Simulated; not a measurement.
# 8 HF in a periodic box: molecular dynamics, part 2 of 2

Purpose: to see how the packed molecules move, order and perhaps react. The start is relaxed first. Runs: 300 steps of 0.5 fs under a Langevin thermostat at 700 K; 400 steps of 0.75 fs under a Langevin thermostat at 700 K. The molecules were packed at random to 0.977 g/cm³.

DFT PBE+D3(BJ), plane waves, PAW, scalar-relativistic, no spin polarisation. Earlier steps stand in the parts before.

### Step 7. Snapshots as a file

Extended XYZ, with forces in eV/Å:

```xyz
16
Lattice="6.479 0.000 0.000 0.000 6.479 0.000 0.000 0.000 6.479" Properties=species:S:1:pos:R:3:forces:R:3 pbc="T T T" time_fs=25.0 T=401 dE=0.6456
F     6.628    0.054    2.287    0.208    0.002    0.676
H     6.491    0.224    1.363   -0.265   -0.011   -0.416
F     5.683    0.355    6.460    0.075    0.043   -0.141
H     5.817    1.030    5.770   -0.074   -0.409    0.307
F    -0.488    2.213    4.953    0.364    1.065   -2.730
H    -0.365    2.434    3.967   -0.240   -0.622    2.115
F     6.220    3.191    2.324   -0.454   -0.257    0.342
H     6.702    3.147    1.503    0.555    0.484   -0.099
F     2.419    0.374    3.815   -2.060    0.022   -0.321
H     1.467    0.333    3.548    2.077   -0.072    0.143
F     3.503    3.508    6.178    0.449    0.110   -1.071
H     3.519    3.664    5.225   -0.034   -0.118    0.885
F     1.246    4.053    6.910    1.491   -0.251    0.193
H     2.259    3.945    6.845   -2.131    0.032   -0.163
F     3.673    3.907    2.887   -0.462    0.036    0.347
H     4.428    3.903    2.340    0.501   -0.054   -0.067
16
Lattice="6.479 0.000 0.000 0.000 6.479 0.000 0.000 0.000 6.479" Properties=species:S:1:pos:R:3:forces:R:3 pbc="T T T" time_fs=50.0 T=588 dE=0.7682
F     6.613   -0.142    2.296    1.452   -0.974    2.258
H     6.108    0.234    1.639   -1.081    0.912   -2.084
F     5.528    0.407    6.627   -0.774   -1.885    1.967
H     5.675    0.976    5.939    0.539    1.826   -1.905
F    -0.474    2.268    5.054    0.178    0.271   -1.651
H    -0.346    2.361    4.094   -0.093   -0.089    1.274
F     6.399    3.195    2.268   -0.580   -0.138    0.726
H     6.940    3.950    2.094    0.222   -0.008   -0.544
F     2.425    0.331    3.910   -1.487    0.374   -1.629
H     1.754    0.448    3.191    1.359   -0.460    1.552
F     3.454    3.604    6.040    0.466    0.134   -1.352
H     3.350    3.725    5.087    0.311   -0.157    0.803
F     1.247    4.058    6.792    0.487    0.459    0.178
H     2.212    4.064    6.603   -1.120   -0.212    0.204
F     3.653    3.818    2.920    0.366    0.012    0.068
H     4.529    3.801    2.554   -0.245   -0.066    0.135
16
Lattice="6.479 0.000 0.000 0.000 6.479 0.000 0.000 0.000 6.479" Properties=species:S:1:pos:R:3:forces:R:3 pbc="T T T" time_fs=75.0 T=897 dE=0.4086
F     6.657   -0.249    2.250    0.299   -0.044    0.061
H     6.365    0.029    1.377   -0.325   -0.064    0.065
F     5.272    0.416    6.666    0.905    0.792   -0.870
H     5.673    1.025    6.000   -0.681   -0.523    0.871
F    -0.350    2.360    5.031    0.378   -0.856   -0.740
H     0.080    2.028    4.236   -0.364    0.555    0.733
F     6.573    3.182    2.455   -0.349    0.329    0.363
H     6.890    4.040    2.181    0.018   -0.466   -0.205
F     2.489    0.256    4.031   -0.280   -0.025   -0.308
H     1.996    0.055    3.251    0.087    0.044    0.203
F     3.406    3.568    5.755    0.030   -0.010   -0.212
H     3.689    3.538    4.847   -0.274    0.125    0.044
F     1.071    4.172    6.871    0.780    0.225   -0.610
H     1.902    4.076    6.385   -0.496   -0.042    0.390
F     3.825    3.650    2.946   -0.796    0.146    0.579
H     4.722    3.451    2.822    1.067   -0.185   -0.365
16
Lattice="6.479 0.000 0.000 0.000 6.479 0.000 0.000 0.000 6.479" Properties=species:S:1:pos:R:3:forces:R:3 pbc="T T T" time_fs=100.0 T=730 dE=0.9142
F     6.765   -0.357    2.366   -0.204   -0.076   -0.574
H     6.414   -0.315    1.474    0.137    0.279    0.619
F     5.211    0.606    6.737    0.234   -0.237   -0.153
H     5.468    0.779    5.843   -0.113    0.236    0.300
F    -0.217    2.449    4.958    0.024   -0.403    0.887
H     0.551    2.274    4.455    0.123   -0.088   -0.324
F     6.515    3.061    2.727   -0.026    0.411   -1.413
H     6.618    3.596    1.930    0.521   -0.330    0.356
F     2.575    0.365    4.088   -0.278   -0.324   -0.235
H     2.134   -0.265    3.537    0.108    0.424    0.132
F     3.360    3.450    5.344   -0.693   -0.064    1.089
H     3.627    3.735    4.488    0.335   -0.176   -0.474
F     0.970    4.257    6.980   -0.232    0.019    0.292
H     1.297    3.612    6.384    0.219   -0.036   -0.216
F     4.131    3.674    3.059   -0.816    0.580   -0.528
H     4.807    3.099    2.752    0.659   -0.215    0.240
16
Lattice="6.479 0.000 0.000 0.000 6.479 0.000 0.000 0.000 6.479" Properties=species:S:1:pos:R:3:forces:R:3 pbc="T T T" time_fs=125.0 T=929 dE=1.0430
F     6.905   -0.526    2.510    0.132    0.434    0.218
H     6.923    0.053    1.766   -0.248   -0.292    0.114
F     5.266    0.629    6.719    0.306    0.333   -0.061
H     5.462    1.379    6.171   -0.165   -0.428    0.108
F    -0.097    2.533    5.119   -0.930    0.446    1.547
H     0.564    2.312    4.520    1.057   -0.324   -0.964
F     6.464    2.967    2.768    0.828   -0.067   -0.776
H     6.908    3.350    1.991   -0.332    0.252    0.244
F     2.711    0.315    4.068    1.462    1.348    0.540
H     2.030   -0.246    3.884   -1.594   -1.323   -0.669
F     3.205    3.265    5.058   -0.050    0.163    0.478
H     3.710    3.692    4.357   -0.728   -0.289    0.021
F     0.875    4.312    7.137   -0.796   -1.056   -1.389
H     0.476    3.940    6.319    0.775    0.453    1.271
F     4.164    3.825    2.930    0.837    0.094    0.372
H     5.054    3.522    3.191   -0.555    0.256   -1.055
16
Lattice="6.479 0.000 0.000 0.000 6.479 0.000 0.000 0.000 6.479" Properties=species:S:1:pos:R:3:forces:R:3 pbc="T T T" time_fs=150.0 T=651 dE=1.2256
F     7.043   -0.574    2.714    0.383    1.259   -0.112
H     7.159    0.244    2.229   -0.479   -0.861    0.179
F     5.346    0.674    6.694    0.016   -0.940    0.566
H     5.335    1.542    6.388    0.052    0.709   -0.538
F     0.098    2.558    5.207   -3.322    1.556    3.182
H     0.689    2.273    4.636    3.249   -1.286   -2.938
F     6.537    2.898    2.601   -0.369    0.567   -0.512
H     6.718    3.566    1.880    0.341   -0.894    0.509
F     2.815    0.101    4.128    2.370    0.629    1.335
H     2.038   -0.053    3.716   -2.402   -0.825   -1.285
F     2.892    3.166    5.009    0.304    0.416   -0.799
H     3.295    3.558    4.222   -0.204   -0.325    0.601
F     0.778    4.223    7.250   -0.144    0.519   -1.048
H     0.290    4.333    6.435    0.391   -0.289    0.465
F     4.196    4.069    2.759   -1.076    0.442    0.179
H     5.029    3.655    2.699    0.889   -0.675    0.218
```

Reading of run 1. Against a set 700 K the second half averages 734 K with a spread of 97 K (in equilibrium 16 atoms would scatter by about 143 K, over a far longer run). Over the second half H atoms stand 0.9 Å (root mean square) from where they began, and the farthest move is 2.2 Å.

### Step 8. Run 2

400 steps of 0.75 fs under a Langevin thermostat at 700 K, starting from the last frame of an earlier run, with new velocities. H is given a mass of 2.014 u.

Contents of input.yaml:

```yaml
accuracy: low
crystal:
  lattice:
    - [6.479224, 0.0, 0.0]
    - [0.0, 6.479224, 0.0]
    - [0.0, 0.0, 6.479224]
  atoms:
    - { symbol: F, position: [1.08707213, -0.08850978, 0.41880861] }
    - { symbol: H, position: [1.10485836, 0.03772129, 0.3440562] }
    - { symbol: F, position: [0.82502346, 0.10396587, 1.03315964] }
    - { symbol: H, position: [0.8234138, 0.23795519, 0.98586198] }
    - { symbol: F, position: [0.01508318, 0.39480314, 0.80365101] }
    - { symbol: H, position: [0.10638152, 0.35089344, 0.71553567] }
    - { symbol: F, position: [1.00896538, 0.44727455, 0.40137098] }
    - { symbol: H, position: [1.03678068, 0.55040443, 0.29017726] }
    - { symbol: F, position: [0.43446463, 0.01563308, 0.63716217] }
    - { symbol: H, position: [0.31449355, -0.00816394, 0.5734608] }
    - { symbol: F, position: [0.44638469, 0.48858559, 0.77303774] }
    - { symbol: H, position: [0.50850162, 0.54914433, 0.65165682] }
    - { symbol: F, position: [0.12007072, 0.65182488, 1.11891636] }
    - { symbol: H, position: [0.04470017, 0.66881415, 0.99312565] }
    - { symbol: F, position: [0.64767167, 0.62806565, 0.4257546] }
    - { symbol: H, position: [0.77620975, 0.56408038, 0.416512] }
basis:
  ecutwfc: 420.0
kpoints:
  mp_grid: { grid: [1, 1, 1] }
hamiltonian:
  xc: pbe
  dispersion: d3bj
scf:
  occupations: { method: fermi_dirac, width: 0.05 }
  lower_state_search: "off"
md:
  timestep: 0.75
  n_steps: 400
  ensemble: nvt_langevin
  temperature: 700.0
  initial_velocities: maxwell_boltzmann
  seed: 59062
  friction: 0.01
  masses: [{ species: H, mass: 2.014 }]
```

On the command line:

```console
> dft run input.yaml --threads 1 --pin off --max-ram 3072MiB --backend cpu --events-out ev --progress --plain --runs-dir out
```

Log, cut to the lines that bear on the results:

```text
Warning: md: disabling space-group detection — thermal motion breaks the input geometry's symmetry, so no spatial operation reduces the k-mesh or symmetrises the density; time reversal is kept, so that k and −k are solved as one point where they differ and the mesh holds both, and exact [...]
Warning: RAYON_NUM_THREADS=1 ignored (pool sized by the plan → 1); use --threads N
[...]
Pseudopotentials: kind: paw
Pseudopotential: F, paw, valence charge 7, recommended cutoff 420 eV (normal), F.paw
Pseudopotential: H, paw, valence charge 1, recommended cutoff 420 eV (normal), H.paw
Functional definition: PBE
[...]
md step     2: t =     1.50 fs  T =   639.4 K  F+E_penalty+E_count = -6595.06230273 eV  E_kin = 1.322482 eV  (7 SCF iters)
[...]
md step     4: t =     3.00 fs  T =   661.2 K  F+E_penalty+E_count = -6595.12769628 eV  E_kin = 1.367469 eV  (7 SCF iters)
[...]
md step     6: t =     4.50 fs  T =   656.1 K  F+E_penalty+E_count = -6595.13431669 eV  E_kin = 1.356980 eV  (6 SCF iters)
[...]
md step     8: t =     6.00 fs  T =   614.2 K  F+E_penalty+E_count = -6595.04108640 eV  E_kin = 1.270312 eV  (6 SCF iters)
md step     9: t =     6.75 fs  T =   601.0 K  F+E_penalty+E_count = -6594.99609556 eV  E_kin = 1.242891 eV  (5 SCF iters)
md step    10: t =     7.50 fs  T =   594.0 K  F+E_penalty+E_count = -6594.97840357 eV  E_kin = 1.228534 eV  (8 SCF iters)
```

### Step 9. More of the same log: dynamics from the last frame of the run before

The log, continued, cut to the lines that bear on the results:

```text
md step    11: t =     8.25 fs  T =   627.0 K  F+E_penalty+E_count = -6594.99922687 eV  E_kin = 1.296696 eV  (6 SCF iters)
[...]
md step    27: t =    20.25 fs  T =   646.0 K  F+E_penalty+E_count = -6595.10303529 eV  E_kin = 1.336034 eV  (6 SCF iters)
[...]
md step    43: t =    32.25 fs  T =   634.2 K  F+E_penalty+E_count = -6595.14473032 eV  E_kin = 1.311612 eV  (5 SCF iters)
[...]
  atom   3  F     -1.21527440     3.95008695     1.49499129
  atom   4  H      1.53308075    -3.85661219    -1.91265507
  atom   5  F     -0.27823477    -0.24075538    -1.74386135
  atom   6  H      0.22328186     0.09015159     1.60642429
  atom   7  F     -0.16574308    -0.16999060     0.99606159
  atom   8  H     -0.16198337     0.41867765    -0.66106564
[...]
--- MD trajectory: 400 steps, t = 0.0 → 300.0 fs ---
  final state: T = 826.2 K   F+E_penalty+E_count = -6595.25709674 eV   E_kin = 1.708719 eV
```

It took 8.4 min on 1 thread of an Arm CPU, shared host; peak memory 0.33 GiB.

### Step 10. Frames and traces

The trajectory, every 21 steps (energies from step 0); msd is the mean square displacement from the start, the centre of mass held:

```tsv
time (fs)	T (K)	potential energy change (meV/atom)	msd H (Å²)	msd F (Å²)
0.0	656	0.0	0.000	0.000
15.8	733	-9.4	0.158	0.014
31.5	563	-1.4	0.549	0.048
47.2	727	-16.8	0.992	0.097
63.0	611	8.1	1.325	0.162
78.8	827	-1.4	1.497	0.250
94.5	656	26.9	1.408	0.376
110.2	922	9.0	1.368	0.487
126.0	848	30.4	1.417	0.606
141.8	836	21.8	1.532	0.743
157.5	904	13.2	1.705	0.884
173.2	807	23.5	1.858	1.004
189.0	1055	1.1	2.063	1.095
204.8	876	15.3	2.158	1.226
220.5	754	-0.2	2.264	1.351
236.2	788	-6.6	2.141	1.421
252.0	815	8.5	1.958	1.498
267.8	891	18.4	2.311	1.579
283.5	805	11.3	2.970	1.653
299.2	824	-13.3	3.063	1.766
300.0	826	-12.9	3.066	1.773
```

time (fs), T (K) and a bar:
```
      0.0        656 ##
     12.8        632 
     26.2        687 #####
     39.0        722 #######
     52.5        626 
     65.2        728 ########
     78.0        834 ################
     91.5        809 ##############
    104.2        836 ################
    117.8        843 ################
    130.5        864 ##################
    143.2        877 ###################
    156.8        981 ###########################
    169.5        886 ####################
    182.2        955 #########################
    195.8        878 ###################
    208.5        858 ##################
    222.0        811 ##############
    234.8        679 ####
    247.5        843 ################
    261.0        647 ##
    273.8       1021 ##############################
    287.2        741 #########
    300.0        826 ###############
```

Pair distribution over the second half of the run:

```tsv
r (Å)	g F–F	g F–H	g H–H
0.68	0.00	0.00	0.00
0.84	0.00	5.68	0.00
1.00	0.00	12.63	0.00
1.16	0.00	0.24	0.00
1.32	0.00	0.33	0.00
1.48	0.00	1.00	0.00
1.64	0.00	0.96	0.29
1.80	0.00	1.24	0.86
1.96	0.00	1.15	1.04
2.12	0.01	0.37	1.49
2.28	0.45	0.29	1.79
2.44	1.72	0.47	1.14
2.60	2.60	0.49	0.90
2.76	2.15	0.56	0.74
2.92	1.26	0.96	0.93
3.08	0.80	1.16	1.25
```

First peaks of g(r) (not always the tallest), and, where a minimum follows, the mean number of second-named atoms round a first-named one up to the next minimum:

```tsv
pair	peak (Å)	height	minimum (Å)	neighbours
F–F	2.60	2.6	-	-
F–H	0.92	14.0	1.24	1.0
H–H	2.20	1.8	2.76	2.1
```

### Step 11. Snapshots as a file

Positions (Å) and forces (eV/Å):

```xyz
16
Lattice="6.479 0.000 0.000 0.000 6.479 0.000 0.000 0.000 6.479" Properties=species:S:1:pos:R:3:forces:R:3 pbc="T T T" time_fs=50.2 T=500 dE=0.0427
F     6.944   -0.344    2.559    0.143   -0.492   -0.965
H     7.085   -0.625    1.655   -0.138    0.488    0.946
F     5.307    0.883    7.004   -0.936   -0.106   -0.891
H     4.619    0.878    6.334    0.859    0.136    0.769
F    -0.018    2.922    5.116   -0.452   -1.303    3.362
H     0.056    3.192    4.281    0.429    0.993   -3.889
F     6.170    3.072    2.436   -0.447   -0.020    0.489
H     6.599    3.441    1.676    0.712    0.057   -0.659
F     2.944    0.079    4.278   -0.910    3.905   -1.506
H     3.156   -0.686    4.634    0.984   -3.967    1.557
F     3.034    3.074    5.171    1.197    0.063   -0.772
H     3.705    3.147    4.450   -1.429    0.050    0.891
F     0.945    4.064    6.981    0.341    0.386    0.676
H     1.187    3.490    6.265   -0.257   -0.057   -0.294
F     3.918    3.989    2.988    0.283    0.223   -0.304
H     4.742    3.949    2.488   -0.380   -0.359    0.588
16
Lattice="6.479 0.000 0.000 0.000 6.479 0.000 0.000 0.000 6.479" Properties=species:S:1:pos:R:3:forces:R:3 pbc="T T T" time_fs=99.8 T=743 dE=0.3281
F     6.896   -0.394    2.420    0.272    0.072   -0.691
H     7.053   -0.413    1.483   -0.283    0.043    0.784
F     5.056    1.010    7.138   -2.340   -1.060   -0.837
H     4.198    0.632    6.799    2.330    1.030    0.631
F    -0.005    3.242    4.629    0.012    0.614    3.190
H     0.061    2.908    3.777    0.157   -0.387   -1.952
F     6.123    3.235    2.378    0.776   -0.041   -1.946
H     6.764    3.492    1.621   -1.004   -0.077    1.295
F     3.408   -0.462    4.577   -0.549    0.638    1.423
H     3.888   -0.396    3.800    0.556   -0.090   -0.863
F     2.884    3.087    5.428   -0.680    0.667   -1.887
H     2.607    3.518    4.574    0.879   -0.744    1.903
F     1.043    4.106    7.010   -0.712   -0.536   -0.119
H     0.616    3.630    6.285    0.490    0.330   -0.303
F     3.467    4.177    3.078    1.105   -1.941   -0.294
H     4.145    3.469    3.129   -1.010    1.483   -0.334
16
Lattice="6.479 0.000 0.000 0.000 6.479 0.000 0.000 0.000 6.479" Properties=species:S:1:pos:R:3:forces:R:3 pbc="T T T" time_fs=150.0 T=988 dE=0.3944
F     6.850   -0.524    2.194   -0.412    0.881    0.137
H     6.341    0.176    1.796    0.354   -0.652    0.186
F     4.948    1.027    7.383   -1.471    0.504   -1.882
H     4.385    1.249    6.603    1.307   -0.714    1.667
F     0.239    3.366    4.519   -1.010   -0.041   -2.434
H     0.014    3.413    3.543    0.483   -0.114    1.827
F     5.821    3.121    2.103   -1.129   -0.344    1.590
H     6.131    3.242    1.236    1.307    0.929   -1.393
F     3.685   -0.717    5.044   -0.322   -0.668   -0.744
H     3.657   -1.020    4.135    0.291    0.423    0.077
F     2.365    3.471    5.662    2.739    1.335   -1.990
H     2.782    4.258    5.154   -0.966   -1.876    1.717
F     0.677    4.309    6.847   -0.553   -0.950   -1.119
H     1.076    3.860    6.009   -0.765    1.075    1.927
F     3.288    4.188    2.671    0.706   -0.010   -0.569
H     3.952    3.947    2.013   -0.559    0.222    1.004
16
Lattice="6.479 0.000 0.000 0.000 6.479 0.000 0.000 0.000 6.479" Properties=species:S:1:pos:R:3:forces:R:3 pbc="T T T" time_fs=200.2 T=822 dE=0.2334
F     6.925   -0.347    2.349    0.695   -0.403    0.685
H     6.445    0.098    1.701   -0.820    0.292   -0.354
F     4.876    0.817    7.331   -1.800   -1.347    1.495
H     5.551    1.059    6.801    1.693    0.959   -1.926
F    -0.084    3.367    4.140    0.434   -0.594   -1.872
H     0.095    3.132    3.197   -0.638    0.596    1.853
F     5.494    3.060    1.633   -0.144    0.091    0.110
H     5.697    3.651    0.855   -0.013   -0.227    0.860
F     3.836   -0.926    4.918    0.297   -2.134   -1.966
H     3.972   -1.627    4.196   -0.141    2.322    1.316
F     2.547    3.609    5.828   -1.956   -3.274    1.663
H     2.865    4.357    5.466    1.392    3.304   -1.139
F    -0.139    4.512    6.529   -0.125    0.696   -0.474
H     0.697    4.120    6.349    0.861   -0.167   -0.420
F     3.308    4.442    2.293    0.053   -0.164    0.570
H     3.873    3.684    2.243    0.211    0.051   -0.400
16
Lattice="6.479 0.000 0.000 0.000 6.479 0.000 0.000 0.000 6.479" Properties=species:S:1:pos:R:3:forces:R:3 pbc="T T T" time_fs=249.8 T=835 dE=0.1152
F     6.862   -0.139    2.581    1.867   -0.695    1.380
H     6.162    0.135    2.086   -1.835    0.642   -1.526
F     4.986    0.324    6.975    2.072   -2.092   -0.125
H     4.386    0.968    7.069   -2.126    2.310    0.307
F    -0.394    3.434    3.936   -0.070   -0.052    1.088
H    -0.069    3.450    3.074    0.206   -0.065   -0.906
F     5.442    2.978    1.517    0.390    0.153   -1.218
H     5.810    3.381    0.676   -0.511    0.289    1.119
F     4.099   -1.145    4.471   -1.352   -0.476   -0.184
H     3.668   -1.304    3.567    1.055    0.683    1.443
F     2.236    3.959    6.007    1.700    0.239   -1.927
H     2.953    4.173    5.314   -1.431    0.120    1.772
F    -0.233    4.712    6.351    1.360   -1.400   -1.152
H     0.470    4.368    5.728   -1.153    0.828    1.248
F     3.717    4.849    2.259   -1.133    0.670   -0.876
H     4.150    4.036    2.354    0.958   -1.153   -0.443
16
Lattice="6.479 0.000 0.000 0.000 6.479 0.000 0.000 0.000 6.479" Properties=species:S:1:pos:R:3:forces:R:3 pbc="T T T" time_fs=300.0 T=826 dE=-0.2058
F     6.524    0.044    2.622    0.447   -0.336    0.643
H     6.003    0.384    1.934   -0.656    0.428   -0.596
F     4.814    0.591    7.009   -1.215    3.950    1.495
H     5.163   -0.138    6.682    1.533   -3.857   -1.913
F    -0.466    3.633    3.794   -0.278   -0.241   -1.744
H    -0.592    3.421    2.838    0.223    0.090    1.606
F     5.453    2.952    1.304   -0.166   -0.170    0.996
H     6.070    3.410    0.744   -0.162    0.419   -0.661
F     3.858   -1.238    4.838    1.162    0.797   -0.893
H     4.481   -1.091    4.114   -0.737   -0.459    0.497
F     2.042    4.193    5.892   -0.299    0.046   -0.126
H     2.621    4.687    5.285   -0.208   -0.402    0.264
F    -0.347    4.590    6.175   -0.402    0.321    0.443
H     0.582    4.517    5.951    0.992    0.039   -0.375
F     3.836    5.208    1.774   -0.614    0.463    0.644
H     4.313    4.458    1.532    0.379   -1.089   -0.280
```

On run 2: Against a set 700 K the second half averages 843 K with a spread of 102 K (in equilibrium 16 atoms would scatter by about 143 K, over a far longer run). Over the second half H atoms stand 1.5 Å (root mean square) from where they began, and the farthest move is 3.3 Å.

### Step 12. Summary of results

The summary covers parts 1 to 2.

```
                                    quantity                                    value
                     relaxation of the start                 12 moves, 2.073 eV lower
                               run 1: length                      300 steps of 0.5 fs
     run 1: temperature, first and last step                            656 and 651 K
             run 1: temperature, second half            mean 734 K, from 445 to 929 K
        run 1: potential energy, second half  +63 meV/atom from this run's first step
run 1: mean square displacement, second half                      H 0.862, F 0.446 Å²
                               run 2: length                     400 steps of 0.75 fs
     run 2: temperature, first and last step                            656 and 826 K
             run 2: temperature, second half           mean 843 K, from 598 to 1104 K
        run 2: potential energy, second half   +7 meV/atom from this run's first step
run 2: mean square displacement, second half                          H 2.2, F 1.3 Å²
```

Mean temperatures of the second halves: 734 K, 843 K. In the last run: over the second half H atoms stand 1.5 Å (root mean square) from where they began, and the farthest move is 3.3 Å. 300 fs on 16 atoms is far too short and small for converged averages. The nuclei move classically, without zero-point motion, which matters most for hydrogen. The settings are cheap ones for dynamics (low accuracy level or one k-point).
